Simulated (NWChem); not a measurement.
Molecule: C3H3Br; SMILES C=C=CBr

All runs: NWChem. Pople sets run with spherical d functions. This build's default masses of Se (78.918 u) and Br (79.917 u) are each other's, which moves their modes by up to 0.6 %. Each level has its own optimisation; frequencies are unscaled. Brackets give each atom's bonded neighbours.

For level Hartree-Fock/6-31G*:

```yaml
r Br–C (Å): 1.902
dipole (D): 2.07
```

### Question
Estimate the same quantities for level Hartree-Fock/3-21G.

### Answer
| Item | Value |
|---|---|
| r Br–C (Å) | 1.944 |
| dipole (D) | 1.94 |
